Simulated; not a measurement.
# Cu2Sb: a trial structure relaxed, part 3 of 3

Aim: relax a trial structure of Cu2Sb and see where it ends.

DFT PBE, scalar-relativistic, plane waves, PAW. The steps go on from the part before.

## (4) Relaxation on the finer mesh

The end of the coarse run is made exact in the group found at a tolerance of 0.06 Å and reduced to its primitive cell.

input.yaml

```yaml
crystal:
  lattice:
    - [0.0, 3.6669228764, 3.6669228764]
    - [3.6669228764, 0.0, 3.6669228764]
    - [3.6669228764, 3.6669228764, 0.0]
  atoms:
    - { symbol: Cu, position: [0.125, 0.125, 0.125] }
    - { symbol: Cu, position: [0.625, 0.125, 0.125] }
    - { symbol: Cu, position: [0.125, 0.125, 0.625] }
    - { symbol: Cu, position: [0.125, 0.625, 0.125] }
    - { symbol: Sb, position: [0.5, 0.5, 0.5] }
    - { symbol: Sb, position: [0.75, 0.75, 0.75] }
basis:
  ecutwfc: 420
kpoints:
  mp_grid: { grid: [10, 10, 10] }
hamiltonian:
  xc: pbe
scf:
  occupations: { method: gaussian, width: 0.1 }
output:
  forces: true
  stress: true
  eigenvalues: true
  write_density: true
  write_potential: true
  elf: true
  volumetric_format: npy
relax:
  adjacent_minimum: "off"
  f_tol: 0.01
  max_steps: 80
  cell: { stress_tol: 0.05 }
```

Started as:

```bash
$ dft run input.yaml --threads 1 --pin off --max-ram 2560MiB --backend cpu --events-out ev --progress --plain --runs-dir out
```

Standard output:

```text
Warning: RAYON_NUM_THREADS=1 ignored (pool sized by the plan → 1); use --threads N
Engine: dft, aarch64-unknown-linux-gnu
Pseudopotentials: kind: paw
Pseudopotential: Cu, paw, valence charge 19, recommended cutoff 420 eV (normal), Cu.paw
Pseudopotential: Sb, paw, valence charge 15, recommended cutoff 420 eV (normal), Sb.paw
Functional definition: PBE
  parameter kappa = 0.804
  parameter beta = 0.06672455060314922
  exchange = pbe_x(kappa = kappa, mu = beta*pi^2/3)
  correlation = pbe_c(beta = beta)
Crystal: 6 atoms, lattice volume = 98.613 Å³
Basis set: ecut = 420 eV, 1917 PW (Γ), exchange–correlation on 72×72×72 points (8 copies of the dense FFT grid, shifted against one another)
Bands: 64, of which v1, the nominal top of the filled ones, is band 53 counted from 1 (52 counted from 0)
Symmetry: 48 space group operations
Space group: Fd-3m (ITA 227), of the structure as read, at distance tolerance 4.6e-5 Å
k-points: 47 of 1000
Non-local potential: Cu, projectors of the file, l = 0: 3, l = 1: 2, l = 2: 3, l = 3: 1
Non-local potential: Sb, projectors of the file, l = 0: 2, l = 1: 2, l = 2: 2, l = 3: 2
PAW form: soft (Blöchl's): semilocal exchange-correlation on the pseudo side does not see the compensation charge
PAW one-centre angular grid: Cu, 590 points (default); XC on 64 Gauss nodes
PAW one-centre angular grid: Sb, 590 points (default); XC on 64 Gauss nodes
Initial density: superposition of atomic densities (neutral atoms: chi_scale 0, normalization atom), corrected by the library's trained network
Initial wavefunctions: pseudopotential atomic-orbital guess
Functional: x = pbe(κ = 0.804, μ = 0.2195149727645171), c = pbe(β = 0.06672455060314922)
SCF iter   1: F=—  HF=-39468.794761 eV  |F-HF|=—  |Δ(HF+E_count)|=         —  Δρ=2.02e-3  dr2=2.33e-3  ethr=1.77e-3  ⟨swp⟩=5.6  Hψ=10912  notcnv=0  defer=40
preconditioner: auto → Kerker (q_TF=auto, 2.761 Å⁻¹)  [metal: Δε(μ)=0.012 eV  Ē_g=15.177 eV  σ=0.100 eV  W_gap=0.07  n_scr=26 (ndim 8)  ℏωp=32.2 eV  f_vac=0.000  D(μ)=2.64/eV (n_scr^D=14)]
SCF iter   2: F=—  HF=-39468.794658 eV  |F-HF|=—  |Δ(HF+E_count)|=   1.03e-4  Δρ=1.18e-3  dr2=9.53e-4  ethr=2.20e-6  ⟨swp⟩=2.4  Hψ=5338  notcnv=0  defer=56
SCF iter   3: F=—  HF=-39468.794600 eV  |F-HF|=—  |Δ(HF+E_count)|=   5.83e-5  Δρ=2.73e-4  dr2=7.19e-5  ethr=8.99e-7  ⟨swp⟩=2.0  Hψ=3802  notcnv=0  defer=56
SCF iter   4: F=—  HF=-39468.794606 eV  |F-HF|=—  |Δ(HF+E_count)|=   6.74e-6  Δρ=1.92e-4  dr2=2.45e-5  ethr=6.78e-8  ⟨swp⟩=2.0  Hψ=3954  notcnv=0  defer=56
SCF iter   5: F=—  HF=-39468.794605 eV  |F-HF|=—  |Δ(HF+E_count)|=   1.62e-6  Δρ=6.89e-5  dr2=3.09e-6  ethr=2.31e-8  ⟨swp⟩=2.0  Hψ=3975  notcnv=0  defer=56
SCF iter   6: F=—  HF=-39468.794604 eV  |F-HF|=—  |Δ(HF+E_count)|=   7.95e-7  Δρ=1.30e-5  dr2=1.29e-7  ethr=2.92e-9  ⟨swp⟩=2.1  Hψ=4268  notcnv=0  defer=56
SCF iter   7: F=-39468.794604 eV  HF=-39468.794604 eV  |F-HF|=1.93e-8  |Δ(HF+E_count)|=   3.36e-8  Δρ=8.33e-6  dr2=4.67e-8  ethr=9.43e-11  ⟨swp⟩=12.2  Hψ=21083  notcnv=0
SCF 1 converged in 7 iterations: F = -39468.794604 eV  dr2 = 4.67e-8
relax step   1: F+E_penalty+E_count = -39468.79460396 eV  Δ(F+E_penalty+E_count) = +0.000e0 eV  max|allowed force component| = 1.041e-17 eV/Å  Δτ_max = 0.0000 Å  P = -0.141 GPa  Ω = 98.613 Å³  (7 SCF iters, dr2 threshold 1.00e-7 eV, accepted)
Crystal: 6 atoms, lattice volume = 98.458 Å³
Initial density: handed on by an earlier stage of this run
Initial wavefunctions: those handed on with the density
iter 1 solved again at ethr=1.16e-7 eV; its pass at ethr=3.10e-3 eV (dr2=1.23e-4 eV) is discarded
SCF iter   1: F=—  HF=-39468.794748 eV  |F-HF|=—  |Δ(HF+E_count)|=         —  Δρ=4.18e-4  dr2=1.18e-4  ethr=1.16e-7  ⟨swp⟩=2.0  Hψ=10921  notcnv=0
preconditioner: auto → Kerker (q_TF=auto, 2.762 Å⁻¹)  [metal: Δε(μ)=0.008 eV  Ē_g=15.188 eV  σ=0.100 eV  W_gap=0.05  n_scr=26 (ndim 8)  ℏωp=32.2 eV  f_vac=0.000  D(μ)=2.66/eV (n_scr^D=14)]
SCF iter   2: F=—  HF=-39468.794760 eV  |F-HF|=—  |Δ(HF+E_count)|=   1.17e-5  Δρ=8.03e-5  dr2=6.67e-6  ethr=1.11e-7  ⟨swp⟩=2.0  Hψ=3828  notcnv=0
SCF iter   3: F=—  HF=-39468.794743 eV  |F-HF|=—  |Δ(HF+E_count)|=   1.62e-5  Δρ=5.96e-5  dr2=3.57e-6  ethr=6.29e-9  ⟨swp⟩=2.0  Hψ=3809  notcnv=0
SCF iter   4: F=—  HF=-39468.794743 eV  |F-HF|=—  |Δ(HF+E_count)|=   5.75e-7  Δρ=1.32e-5  dr2=8.90e-8  ethr=3.37e-9  ⟨swp⟩=2.0  Hψ=3893  notcnv=0
iter 5 did not close the SCF: its close was put off for the readings that it lacked (scf_convergence_deferred on its scf_iter line)
SCF iter   5: F=-39468.794743 eV  HF=-39468.794743 eV  |F-HF|=1.04e-9  |Δ(HF+E_count)|=   1.47e-7  Δρ=2.51e-6  dr2=3.92e-9  ethr=8.40e-11  ⟨swp⟩=2.0  Hψ=5511  notcnv=0
SCF iter   6: F=-39468.794743 eV  HF=-39468.794743 eV  |F-HF|=5.82e-11  |Δ(HF+E_count)|=  2.69e-10  Δρ=6.23e-7  dr2=3.12e-10  ethr=3.70e-12  ⟨swp⟩=5.0  Hψ=16522  notcnv=0
SCF 2 converged in 6 iterations: F = -39468.794743 eV  dr2 = 3.12e-10
relax step   2: F+E_penalty+E_count = -39468.79474300 eV  Δ(F+E_penalty+E_count) = -1.390e-4 eV  max|allowed force component| = 1.403e-16 eV/Å  Δτ_max = 0.0000 Å  P = +0.008 GPa  Ω = 98.458 Å³  energy of the carried Pulay correction = +7.482e-5 eV  (6 SCF iters, dr2 threshold 4.97e-8 eV, accepted)
Initial wavefunctions: pseudopotential atomic-orbital guess (no wavefunctions were taken with the density)
iter 1 solved again at ethr=4.40e-8 eV; its pass at ethr=3.10e-3 eV (dr2=4.66e-5 eV) is discarded
SCF iter   1: F=—  HF=-39468.794640 eV  |F-HF|=—  |Δ(HF+E_count)|=         —  Δρ=3.63e-6  dr2=2.31e-9  ethr=4.40e-8  ⟨swp⟩=3.8  Hψ=18965  notcnv=0
eigensolver tolerance schedule: the retry pair's looser diagonalisation over-reported the residual by 20195.11 of it (diagonalisation noise at 0.40 of the residual, at the tolerance the schedule requests for it); recorded, not acted on — ethr = c·dr2/N_el stays at c = 1.0e-1
preconditioner: auto → Kerker (q_TF=auto, 2.762 Å⁻¹)  [metal: Δε(μ)=0.007 eV  Ē_g=15.190 eV  σ=0.100 eV  W_gap=0.04  n_scr=26 (ndim 8)  ℏωp=32.2 eV  f_vac=0.000  D(μ)=2.65/eV (n_scr^D=14)]
SCF iter   2: F=—  HF=-39468.794652 eV  |F-HF|=—  |Δ(HF+E_count)|=   1.26e-5  Δρ=2.93e-6  dr2=4.89e-9  ethr=2.18e-12  ⟨swp⟩=3.1  Hψ=7405  notcnv=0
SCF iter   3: F=—  HF=-39468.794652 eV  |F-HF|=—  |Δ(HF+E_count)|=  8.00e-11  Δρ=8.15e-7  dr2=3.25e-10  ethr=2.18e-12  ⟨swp⟩=2.0  Hψ=3687  notcnv=0
SCF iter   4: F=—  HF=-39468.794652 eV  |F-HF|=—  |Δ(HF+E_count)|=  1.75e-10  Δρ=1.01e-7  dr2=1.26e-11  ethr=1.00e-12  ⟨swp⟩=2.0  Hψ=4067  notcnv=0
iter 5 did not close the SCF: its close was put off for the readings that it lacked (scf_convergence_deferred on its scf_iter line)
SCF iter   5: F=-39468.794652 eV  HF=-39468.794652 eV  |F-HF|=1.46e-11  |Δ(HF+E_count)|=  2.18e-11  Δρ=2.63e-8  dr2=5.85e-13  ethr=1.00e-12  ⟨swp⟩=1.0  Hψ=3008  notcnv=0
SCF iter   6: F=-39468.794652 eV  HF=-39468.794652 eV  |F-HF|=0.00e0  |Δ(HF+E_count)|=  7.28e-12  Δρ=8.43e-9  dr2=7.09e-14  ethr=1.00e-12  ⟨swp⟩=4.0  Hψ=11478  notcnv=0
SCF 3 converged in 6 iterations: F = -39468.794652 eV  dr2 = 7.09e-14
relax step   3: F+E_penalty+E_count = -39468.79465223 eV  Δ(F+E_penalty+E_count) = +9.078e-5 eV  max|allowed force component| = 1.503e-16 eV/Å  Δτ_max = 0.0000 Å  P = +0.009 GPa  Ω = 98.458 Å³  stress off target by 9.40e-3 GPa  SCF on the basis re-selected at this cell (its energy is not comparable with the rows above)  (6 SCF iters)
basis re-selected at this cell: Δ(F+E_penalty+E_count) = +9.078e-5 eV, ΔP = +0.001 GPa vs the last step (what re-selecting the basis moved, of the pressure what is left beyond the Pulay correction that the steps carried, after the strain that the cell walked since its last selection, with what the two solves' SCF thresholds leave and, on support functions, any second-order correction that the steps lacked; it is no measure of the basis error at this ecutwfc). This SCF's stress stands 9.40e-3 GPa from its target on what of the cell is left free (relax.cell.stress_tol is 5.00e-2 GPa) and its largest allowed force component is 1.50e-16 eV/Å (relax.f_tol is 1.00e-2 eV/Å): within both
SCF converged after 6 iterations
Free energy (F): -39468.794652 eV
Harris-Foulkes:  -39468.794652 eV  (|F-HF|=0.00e0)
Internal energy: -39468.781378 eV  (E = F + TS)
E sigma→0 (E₀):  -39468.788015 eV
Entropy (-TS):   -0.013274 eV (-2.212 meV/atom)
Fermi energy:    14.687495 eV
--- Per-component energies (eV) ---
  E_band       = -1799.438126
  E_kinetic    = 1613.433531
  E_local      = -21426.231672  (includes V_loc(G=0)·N_el)
  E_nonlocal   = 2294.020812
  E_hartree    = 9592.909240
  E_xc         = -633.874824
  E_vxc        = -653.037317  (∫ρ·V_xc dr)
  E_paw        = -15811.481134  (= ΣΔE_a)
  E_vpaw       = -2813.443080  (= ΣTr[D̂ρ^β])
  E_aug_tail   = 0.001121  (compensation charges beyond the density's cutoff)
  E_ewald      = -15097.558451
  E_smearing   = -0.013274  (= −TS)
  E_closure    = 0.000000  (closes the sum)
  Σ components = -39468.794652   (vs F -39468.794652, Δ=0.00e0)
--- Forces (eV/Å), atoms counted from 1 ---
  atom   1  Cu     0.00000000     0.00000000     0.00000000
  atom   2  Cu     0.00000000    -0.00000000    -0.00000000
  atom   3  Cu     0.00000000    -0.00000000     0.00000000
  atom   4  Cu     0.00000000    -0.00000000     0.00000000
  atom   5  Sb     0.00000000     0.00000000     0.00000000
  atom   6  Sb    -0.00000000    -0.00000000    -0.00000000
  max |Σ_I F_I| component: 4.63e-18 eV/Å
--- Stress (GPa, compression-positive) ---
        0.009395      -0.000000      -0.000000
       -0.000000       0.009395      -0.000000
       -0.000000      -0.000000       0.009395
  P = ⅓ Tr σ = 0.0094 GPa (0.094 kbar)
--- Band table (eV; the first three rows and the last of 47) ---
  k-point 0: bands = ["-97.9057", "-97.8982", "-97.8982", "-97.8982", "-55.3097", "-55.3021", "-55.3021", "-55.3021", "-55.2980", "-55.2980", "-55.2723", "-55.2723", "-55.2723", "-55.2362", "-55.2362", "-55.2362", "-14.6971", "-14.6971", "-14.6971", "-14.6836", "-14.6836", "-14.6316", "-14.6316", "-14.6244", "-14.6244", "-14.6244", "2.2255", "7.9168", "9.4495", "9.8642", "9.8642", "9.8642", "10.6972", "10.6972", "10.6972", "11.2490", "11.2490", "12.2887", "12.2887", "12.2887", "12.3012", "12.3012", "12.3012", "12.3890", "12.3890", "12.4028", "12.4028", "12.4028", "13.0316", "13.0316", "13.0316", "13.4372", "14.1173", "14.1173", "14.1173", "14.9884", "16.6102", "16.6102", "18.3338", "18.3338", "18.3338", "23.7683", "23.7683", "23.7683"]
  k-point 1: bands = ["-97.9055", "-97.8983", "-97.8982", "-97.8982", "-55.3085", "-55.3017", "-55.3016", "-55.3016", "-55.2977", "-55.2977", "-55.2728", "-55.2728", "-55.2722", "-55.2377", "-55.2364", "-55.2364", "-14.6983", "-14.6983", "-14.6964", "-14.6820", "-14.6820", "-14.6336", "-14.6336", "-14.6251", "-14.6228", "-14.6228", "2.2995", "7.6023", "9.4124", "9.8752", "9.8752", "10.1333", "10.6453", "10.7023", "10.7023", "11.2518", "11.2518", "11.8024", "12.0441", "12.0441", "12.2933", "12.2933", "12.2989", "12.3927", "12.3927", "12.4376", "12.5781", "12.5781", "13.0316", "13.0583", "13.0583", "13.7493", "14.0720", "14.0720", "14.5888", "14.7739", "16.5692", "16.5692", "18.7489", "18.7489", "18.8379", "23.0384", "23.5515", "23.5515"]
  k-point 2: bands = ["-97.9051", "-97.8987", "-97.8982", "-97.8982", "-55.3061", "-55.3007", "-55.3007", "-55.2996", "-55.2965", "-55.2965", "-55.2745", "-55.2745", "-55.2723", "-55.2422", "-55.2369", "-55.2369", "-14.7005", "-14.7005", "-14.6947", "-14.6788", "-14.6788", "-14.6371", "-14.6371", "-14.6269", "-14.6202", "-14.6202", "2.5161", "6.9384", "9.2175", "9.9089", "9.9089", "10.3692", "10.7158", "10.7158", "10.8396", "11.2541", "11.2541", "11.5005", "11.8233", "11.8233", "12.2396", "12.2396", "12.2929", "12.3223", "12.3814", "12.3814", "12.6258", "12.6258", "13.0272", "13.0272", "13.0316", "13.9230", "14.1342", "14.1342", "14.2287", "16.0534", "16.6385", "16.6385", "19.7361", "19.7361", "20.0349", "21.5362", "22.6713", "22.6713"]
  k-point 46: bands = ["-97.9019", "-97.9019", "-97.8982", "-97.8982", "-55.2977", "-55.2977", "-55.2938", "-55.2938", "-55.2856", "-55.2856", "-55.2809", "-55.2809", "-55.2697", "-55.2697", "-55.2410", "-55.2410", "-14.7095", "-14.7095", "-14.6692", "-14.6692", "-14.6579", "-14.6579", "-14.6494", "-14.6494", "-14.6106", "-14.6106", "4.4726", "4.4726", "8.1652", "8.1652", "10.6527", "10.6527", "10.9653", "10.9653", "11.2352", "11.2352", "11.4287", "11.4287", "11.6129", "11.6129", "11.9055", "11.9055", "12.0621", "12.0621", "12.2539", "12.2539", "12.4877", "12.4877", "12.5643", "12.5643", "13.5705", "13.5705", "14.6016", "14.6016", "18.0118", "18.0118", "18.9743", "18.9743", "20.1728", "20.1728", "20.8712", "20.8712", "22.7030", "22.7030"]
--- Relaxed structure (2 steps of the walk, 2 accepted, 1 SCFs on fresh bases) ---
  F+E_penalty+E_count = -39468.79465223 eV   max|allowed force component| = 1.503e-16 eV/Å   (the final SCF, on the basis selected at the relaxed cell)
  cell:  # Å, volume = 98.4585 Å³
    - [-6.050754289063512e-35, 3.665003339197805, 3.665003339197805]
    - [3.665003339197805, 6.369215041119487e-36, 3.665003339197805]
    - [3.665003339197805, 3.665003339197805, 2.866146768503769e-35]
  atoms:
    - { symbol: Cu, position: [0.12499999999999999, 0.12499999999999999, 0.12499999999999999] }
    - { symbol: Cu, position: [0.625, 0.125, 0.125] }
    - { symbol: Cu, position: [0.12499999999999999, 0.12499999999999999, 0.625] }
    - { symbol: Cu, position: [0.125, 0.625, 0.125] }
    - { symbol: Sb, position: [0.49999999999999994, 0.49999999999999994, 0.49999999999999994] }
    - { symbol: Sb, position: [0.7499999999999999, 0.7499999999999999, 0.7499999999999999] }
```

Wall time 53 s (1 thread of Arm Neoverse V2, shared host); peak memory 0.52 GiB.

Relaxation path:

```
step  E - E(step 1) (eV/cell)  largest force component (eV/Å)  pressure (GPa)  volume (Å³)
   1                   0.0000                          0.0000           -0.14        98.61
   2                  -0.0001                          0.0000            0.01        98.46
   3                   0.0000                          0.0000            0.01        98.46
```

Step 1 is the start. Step 3 repeats the geometry before it on a plane-wave basis chosen anew for that cell, so its energy need not be comparable with the rows above.

Lengths and angles in the start's conventional setting:

|  | before | after | change |
| --- | --- | --- | --- |
| a (Å) | 7.334 | 7.330 | -0.1 % |
| b (Å) | 7.334 | 7.330 | -0.1 % |
| c (Å) | 7.334 | 7.330 | -0.1 % |
| volume (Å³/atom) | 16.44 | 16.41 | -0.2 % |
| shortest distance (Å) | 2.593 | 2.592 | -0.1 % |
| space group (0.01 Å) | Fd-3m | Fd-3m | same |

Forces and stress were held to the start's 48 operations: a distortion of lower symmetry was not tested.

Axes a, b and c in the maps are those of this run's conventional cell (a, b, c = 7.330, 7.330, 7.330 Å).

Density in a lattice plane of the grid's cell (edges 7.33 and 7.33 Å, at 0.125 of the third edge), which holds Cu.

Ten even steps from '0' (0.15 e/Å³) to '9' (40.43 e/Å³):
```
000000000000000000000100
000000000000000000004940
000000000000000000004940
000000000000000000000100
000000000000000000000000
000000000000000100000000
000000000000004940000000
000000000000004940000000
000000000000000100000000
000000000000000000000000
000000000100000000000000
000000004940000000000000
000000004940000000000000
000000000100000000000000
000000000000000000000000
000100000000000000000000
004940000000000000000000
004940000000000000000000
000100000000000000000000
000000000000000000000000
```
Columns run along the first of these edges and rows up along the second, over one cell in 24 and 20 even steps from the bottom left corner. Atoms in the plane (fractional): Cu at (0.12, 0.12), Cu at (0.62, 0.62), Cu at (0.38, 0.38), Cu at (0.87, 0.87).

ELF in the same plane.

Ten even steps from '0' (0.15) to '9' (0.78):
```
011111112333333320001210
012223322233333320016961
002333333222332221016961
002333333321110111001210
012333333321000000100000
112333333320001210011111
322233333320016961012223
333222332221016961002333
333321110111001210002333
333321000000100000012333
333320001210011111112333
333320016961012223322233
332221016961002333333222
110111001210002333333321
000000100000012333333321
001210011111112333333320
016961012223322233333320
016961002333333222332221
001210002333333321110111
100000012333333321000000
```
Columns run along the first of these edges and rows up along the second, over one cell in 24 and 20 even steps from the bottom left corner. Atoms in the plane (fractional): Cu at (0.12, 0.12), Cu at (0.62, 0.62), Cu at (0.38, 0.38), Cu at (0.87, 0.87).

Both are smooth fields of the valence electrons: close to the nuclei they are not physical.

## (5) A further run, with the input changed

input.yaml

```yaml
crystal:
  lattice:
    - [0.0, 3.6650033392, 3.6650033392]
    - [3.6650033392, 0.0, 3.6650033392]
    - [3.6650033392, 3.6650033392, 0.0]
  atoms:
    - { symbol: Cu, position: [0.125, 0.125, 0.125] }
    - { symbol: Cu, position: [0.625, 0.125, 0.125] }
    - { symbol: Cu, position: [0.125, 0.125, 0.625] }
    - { symbol: Cu, position: [0.125, 0.625, 0.125] }
    - { symbol: Sb, position: [0.5, 0.5, 0.5] }
    - { symbol: Sb, position: [0.75, 0.75, 0.75] }
basis:
  ecutwfc: 420
kpoints:
  mp_grid: { grid: [10, 10, 10] }
hamiltonian:
  xc: pbe
scf:
  occupations: { method: gaussian, width: 0.1 }
  mixing: { algorithm: broyden, beta: 1.0, ndim: 1, preconditioner: none }
  max_iter: 50
output:
  forces: true
  eigenvalues: true
  stress: true
```

Started as:

```bash
$ dft run input.yaml --threads 1 --pin off --max-ram 2560MiB --backend cpu --events-out ev --progress --plain --runs-dir out
```

Standard output, cut to the lines that bear on the results:

```text
Warning: RAYON_NUM_THREADS=1 ignored (pool sized by the plan → 1); use --threads N
[...]
Pseudopotentials: kind: paw
Pseudopotential: Cu, paw, valence charge 19, recommended cutoff 420 eV (normal), Cu.paw
Pseudopotential: Sb, paw, valence charge 15, recommended cutoff 420 eV (normal), Sb.paw
Functional definition: PBE
[...]
Crystal: 6 atoms, lattice volume = 98.458 Å³
[...]
  atom   3  Cu     0.00000000    -0.00000000    -0.00000000
  atom   4  Cu     0.00000000    -0.00000000    -0.00000000
  atom   5  Sb     0.00000000     0.00000000    -0.00000000
  atom   6  Sb     0.00000000     0.00000000    -0.00000000
[...]
--- Stress (GPa, compression-positive) ---
        0.009502      -0.000000       0.000000
       -0.000000       0.009502      -0.000000
       -0.000000      -0.000000       0.009502
  P = ⅓ Tr σ = 0.0095 GPa (0.095 kbar)
--- Band table (eV; the first three rows and the last of 47) ---
[...]
```

Wall time 50 s (1 thread of Arm Neoverse V2, shared host); peak memory 0.48 GiB.

## (6) A look at that input

This run ends as converged. That alone doesn't make the input a sound one.

The suspect setting: scf.mixing.algorithm is broyden; scf.mixing.beta is 1.0; scf.mixing.ndim is 1; scf.mixing.preconditioner is none. What could go wrong: mixing too aggressive. No harm here: the energy lies within 1 meV an atom of the sound run's. Several mixing settings were changed at once, so this run can't tell how much each is to blame.

The way back: delete scf.mixing.algorithm, scf.mixing.beta, scf.mixing.ndim and scf.mixing.preconditioner (the default then holds).

```csv
run,ending,energy change,pressure (GPa),gap (eV),force (eV/Å),cycles,time
step 4,converged,0,0.0,0.00,0.00,-,53 s
altered,converged,0.0 meV/atom,0.0,0.00,0.00,34,50 s
```

The changed mixing doesn't alter the result here (within 0.5 meV/atom).

## (7) What came out

What follows sums up all 3 parts. Changes of volume or cell count from the first structure of part 1.

```
                              quantity                                                                      value
symmetry at the end (tolerance 0.05 Å)                                                space group Fd-3m (No. 227)
                     conventional cell  a = 7.330 Å, b = 7.330 Å, c = 7.330 Å, α = 90.00°, β = 90.00°, γ = 90.00°
                                volume                                                              16.41 Å³/atom
              energy over the elements                                                              +0.15 eV/atom
                       gap on the mesh                                                               none (metal)
```

In words: The space group Fd-3m (No. 227) is kept, and the volume per atom shrinks by 16.2 % from the first guess. The formation energy is positive, so the separate elements lie lower. No finished test with a distortion of lower symmetry is shown, so the end may be a saddle point. Spin-orbit coupling is left out for Sb.
